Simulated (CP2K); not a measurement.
**GFN1-xTB run of C2H9BSSi (SMILES BC(C)([SiH3])S)**

Aim: the energy difference between two shapes of C2H9BSSi at GFN1-xTB, from 2 runs. 

Program for the calculation: CP2K 2026.2.

2 further runs of the same task are left out: 2 set aside as unsound or not needed.

## 1. The molecule

C2H9BSSi: 14 atoms, total charge 0, spin state singlet. SMILES: `BC(C)([SiH3])S`. Geometry: a rough force-field guess. This is one conformer, not always the lowest.

Bond lengths: B1–C2 1.592 Å, C2–C3 1.564 Å, C2–Si4 1.866 Å, C2–S5 1.835 Å, B1–H6 1.127 Å, B1–H7 1.225 Å, C3–H8 1.128 Å, C3–H9 1.108 Å, C3–H10 1.078 Å, Si4–H11 1.457 Å, Si4–H12 1.437 Å, Si4–H13 1.562 Å, S5–H14 1.377 Å. Some angles: B1–C2–C3 113.1°, B1–C2–Si4 106.6°, B1–C2–S5 107.8°, C3–C2–Si4 112.1°, C3–C2–S5 110.0°, Si4–C2–S5 106.9°, C2–B1–H6 124.9°, C2–B1–H7 117.9°, C2–C3–H8 106.9°, C2–C3–H9 108.2°.

## 2. A single-point energy at GFN1-xTB

The input, mol.inp:

```
&GLOBAL
  PROJECT_NAME mol
  RUN_TYPE ENERGY
  PRINT_LEVEL MEDIUM
&END GLOBAL
&FORCE_EVAL
  METHOD QS
  &DFT
    &QS
      METHOD XTB
      EPS_DEFAULT 1.0E-10
      &XTB
        GFN_TYPE 1
        CHECK_ATOMIC_CHARGES F
      &END XTB
    &END QS
    &POISSON
      PERIODIC NONE
      POISSON_SOLVER ANALYTIC
    &END POISSON
    &SCF
      SCF_GUESS ATOMIC
      EPS_SCF 1.0E-06
      MAX_SCF 50
      &OT
        MINIMIZER DIIS
        PRECONDITIONER FULL_ALL
      &END OT
      &OUTER_SCF
        EPS_SCF 1.0E-06
        MAX_SCF 5
      &END OUTER_SCF
    &END SCF
    &PRINT
      &MOMENTS
        PERIODIC F
        REFERENCE COM
        MAX_MOMENT 1
      &END MOMENTS
      &MO_CUBES
        NLUMO 5
        NHOMO -1
        WRITE_CUBE F
      &END MO_CUBES
      &HIRSHFELD OFF
      &END HIRSHFELD
    &END PRINT
  &END DFT
  &SUBSYS
    &CELL
      ABC 15.7 16.1 16.2
      PERIODIC NONE
    &END CELL
    &COORD
      B      0.298800     0.922300     1.460400
      C      0.209300     0.278900     0.006900
      C     -1.071500     0.715000    -0.778500
      Si     0.296400    -1.570900     0.235800
      S      1.713200     0.774300    -0.920200
      H      1.154800     0.775600     2.179400
      H     -0.587700     1.696100     1.800900
      H     -1.002200     1.831500    -0.925800
      H     -1.958100     0.449300    -0.170000
      H     -1.066400     0.226400    -1.738900
      H      0.193700    -2.239900    -1.054000
      H      1.454300    -1.975300     0.984700
      H     -1.015300    -1.963000     0.987500
      H      1.367800     0.050600    -2.039300
    &END COORD
    &TOPOLOGY
      &CENTER_COORDINATES
      &END CENTER_COORDINATES
    &END TOPOLOGY
  &END SUBSYS
&END FORCE_EVAL
```

Started as:

```bash
$ OMP_NUM_THREADS=1 cp2k.psmp -i mol.inp -o mol.out
```

Standard output:

```text
CP2K| version string:                                       CP2K version 2026.2
[...]
 GLOBAL| Method name                                                        CP2K
[...]
 GLOBAL| Run type                                                         ENERGY
[...]
                             - Atoms:                                         14
[...]
                             - Spherical basis functions:                     48
[...]
 Number of electrons:                                                         30
[...]
     1 OT DIIS     0.15E+00    0.0     0.02579370       -15.9653664278 -1.60E+01
[...]
    10 OT DIIS     0.15E+00    0.0     0.00000036       -15.9866682890 -1.19E-10
  *** SCF run converged in    10 steps ***
[...]
 TB_DIPOLE| Moment [Debye]         -0.10011661      -0.18092403      -0.86769619
 TB_DIPOLE| Derivative [a.u.]       0.00000000       0.00000000       0.00000000
[...]
 ENERGY| Total FORCE_EVAL ( QS ) energy [hartree]            -15.986668289031385
[...]
```

Wall time 0.99 s (1 thread of Intel Xeon 6975P-C (Granite Rapids), shared host); peak memory 0.2 GiB.

## 3. The distorted shape, same level

The input, gas.inp:

```
&FORCE_EVAL
    METHOD Quickstep
    &DFT
        CHARGE 0
        MULTIPLICITY 1
        &QS
            METHOD XTB
            EPS_DEFAULT 1.0E-10
            &XTB
                GFN_TYPE 1
                CHECK_ATOMIC_CHARGES F
            &END
        &END
        &POISSON
            PERIODIC NONE
            POISSON_SOLVER ANALYTIC
        &END
        &SCF
            SCF_GUESS ATOMIC
            EPS_SCF 1.0E-06
            MAX_SCF 50
            &OT ON
                MINIMIZER DIIS
                PRECONDITIONER FULL_ALL
            &END
            &OUTER_SCF
                EPS_SCF 1.0E-06
                MAX_SCF 5
            &END
        &END
        &PRINT
            &MOMENTS
                PERIODIC F
                REFERENCE COM
                MAX_MOMENT 1
            &END
            &MO_CUBES
                NLUMO 5
                NHOMO -1
                WRITE_CUBE F
            &END
            &HIRSHFELD OFF
            &END
        &END
    &END
    &SUBSYS
        &CELL
            ABC [angstrom] 15.7 16.1 16.2
            PERIODIC NONE
        &END
        &COORD
            B      0.320842     0.912260     1.449917
            C      0.207497     0.272124     0.001811
            C     -1.073830     0.730975    -0.778015
            Si     0.284259    -1.559803     0.233220
            S      1.704042     0.752515    -0.926884
            H      1.164526     0.762784     2.183088
            H     -0.597019     1.709872     1.850934
            H     -0.951808     1.829514    -0.909610
            H     -1.956639     0.451317    -0.163843
            H     -1.067754     0.258731    -1.744470
            H      0.198591    -2.249638    -1.031455
            H      1.465534    -1.968045     0.963192
            H     -1.016671    -1.978021     1.014775
            H      1.396992     0.075068    -2.004762
        &END
        &TOPOLOGY
            &CENTER_COORDINATES
            &END
        &END
    &END
&END
&GLOBAL
    PROJECT_NAME gas
    RUN_TYPE ENERGY
    PRINT_LEVEL MEDIUM
&END
```

Started as:

```bash
$ OMP_NUM_THREADS=1 cp2k.psmp gas.inp > gas.out
```

Standard output:

```text
CP2K| version string:                                       CP2K version 2026.2
[...]
 GLOBAL| Method name                                                        CP2K
[...]
 GLOBAL| Run type                                                         ENERGY
[...]
                             - Atoms:                                         14
[...]
                             - Spherical basis functions:                     48
[...]
 Number of electrons:                                                         30
[...]
     1 OT DIIS     0.15E+00    0.0     0.02522676       -15.9627728540 -1.60E+01
[...]
    10 OT DIIS     0.15E+00    0.0     0.00000033       -15.9837941242 -9.23E-11
  *** SCF run converged in    10 steps ***
[...]
 TB_DIPOLE| Moment [Debye]         -0.05789243      -0.15514322      -1.05763860
 TB_DIPOLE| Derivative [a.u.]       0.00000000       0.00000000       0.00000000
[...]
 ENERGY| Total FORCE_EVAL ( QS ) energy [hartree]            -15.983794124200989
[...]
```

Run time: 1 s. Hardware: 1 thread of Intel Xeon 6975P-C (Granite Rapids), shared host; peak memory 0.2 GiB.

## 4. What came out

At GFN1-xTB:

```
                                                  quantity          value
                                 first shape: total energy   -15.98667 Eh
    first shape: dipole moment (from atomic charges alone)         0.89 D
                                  first shape: HOMO energy      -10.88 eV
                            first shape: dispersion energy  -16.20 kJ/mol
                             distorted shape: total energy   -15.98379 Eh
distorted shape: dipole moment (from atomic charges alone)         1.07 D
                              distorted shape: HOMO energy      -10.91 eV
                        distorted shape: dispersion energy  -16.21 kJ/mol
                    energy change with the atoms displaced       0.078 eV
```

In words: With the atoms displaced the energy rises by 0.08 eV (7.5 kJ/mol). The first shape isn't relaxed at this level, so the change isn't measured from a minimum. The dipole (first shape) comes from point charges on the atoms alone, without atomic dipoles, so it is partial. The dipole (distorted shape) comes from point charges on the atoms alone, without atomic dipoles, so it is partial.
